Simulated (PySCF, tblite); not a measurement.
# C3H3F4Se radical: geometry, infrared bands and EPR parameters

Aim: predict the infrared bands and EPR parameters of C3H3F4Se radical (`FC[Se][CH]C(F)(F)F`).

The runs use tblite 0.8.0 and PySCF 2.14.0, with density-fitted response routines of our own; the level of theory stands in each step. All values are computed, except where a source is named. Atoms are numbered from 0 throughout.

## Step 1: Starting geometry

11 atoms, charge 0, multiplicity 2; geometry from: force field or distance geometry start.

Bonds of the start (Å): F0–C1 1.38, C1–Se2 1.93, Se2–C3 1.95, C3–C4 1.52, C4–F5 1.38, C4–F6 1.40, C4–F7 1.38, C1–H8 1.10, C1–H9 1.10, C3–H10 1.11.

## Step 2: Relaxing the molecule with GFN2-xTB

Job settings and geometry (Å):

```
{"job": {"kind": "relax", "xc": "GFN2-xTB", "basis": "xTB"}, "charge": 0, "multiplicity": 2}
F      2.057800    -0.667500     1.650500
C      2.296800    -0.010600     0.458400
Se     0.671400     0.710500    -0.297600
C     -0.793400    -0.043200     0.750800
C     -2.058000     0.207100    -0.046200
F     -2.920900    -0.829500     0.234200
F     -1.744300     0.246300    -1.413700
F     -2.543100     1.425900     0.388600
H      2.723100    -0.745400    -0.239600
H      2.941700     0.845700     0.689100
H     -0.625700    -1.136600     0.879300
```

Run with:

```sh
OMP_NUM_THREADS=1 python probes_run.py task.json out
```

One launch serves the whole session: the jobs run in the order shown.

**Question.** This job is followed by: GFN2-xTB harmonic vibrations, gas phase; UKS B3LYP, def2-TZVP-core on Se, pcH-1 on C F H, non-relativistic, mean-field spin-orbit, GIAO. What will the session give for the following? strongest single infrared mode (GFN2-xTB); zero-point energy (GFN2-xTB); g(iso) (B3LYP); ⟨S²⟩; largest a(iso) (averaged by class); potential on the surface of density 0.002 e/bohr³, 1st and 99th percentile.

As calculated:

| quantity | value |
| --- | --- |
| strongest single infrared mode (GFN2-xTB) | 1010 cm⁻¹, 312 km/mol |
| zero-point energy (GFN2-xTB) | 35.0 kcal/mol |
| g(iso) (B3LYP) | 2.01237 |
| ⟨S²⟩ | 0.755 (exact 0.75) |
| largest a(iso) (averaged by class) | 13C on C3, 118.9 MHz |
| potential on the surface of density 0.002 e/bohr³, 1st and 99th percentile | -0.74 V and 1.67 V |

**Reading.** Relaxing lowered the energy by 0.837 eV in 85 steps; the close pair that moved most is Se2–C3, from 1.953 to 1.835 Å. No mode is imaginary among the 27: a minimum at this level. The strongest single mode, at 1010 cm⁻¹, moves mainly C4. GFN2-xTB is a fitted tight-binding method: band positions and strengths are rough. Its intensities can rank the bands wrongly. C3 carries the largest spin population, 0.79 e. The isotropic g lies 10.1 ppt above the free-electron value. The hyperfine terms hold no scalar relativity, which the heavier nuclei need. These values are for one conformer; the search (at its own cheap level) found 2 more, at 1.11, 1.51 kcal/mol, and measured spectra average over such forms.

Wall times with 11 atoms in the input: PySCF, 2.8 min, on one thread of Arm Neoverse V1. The hosts were shared with other jobs.
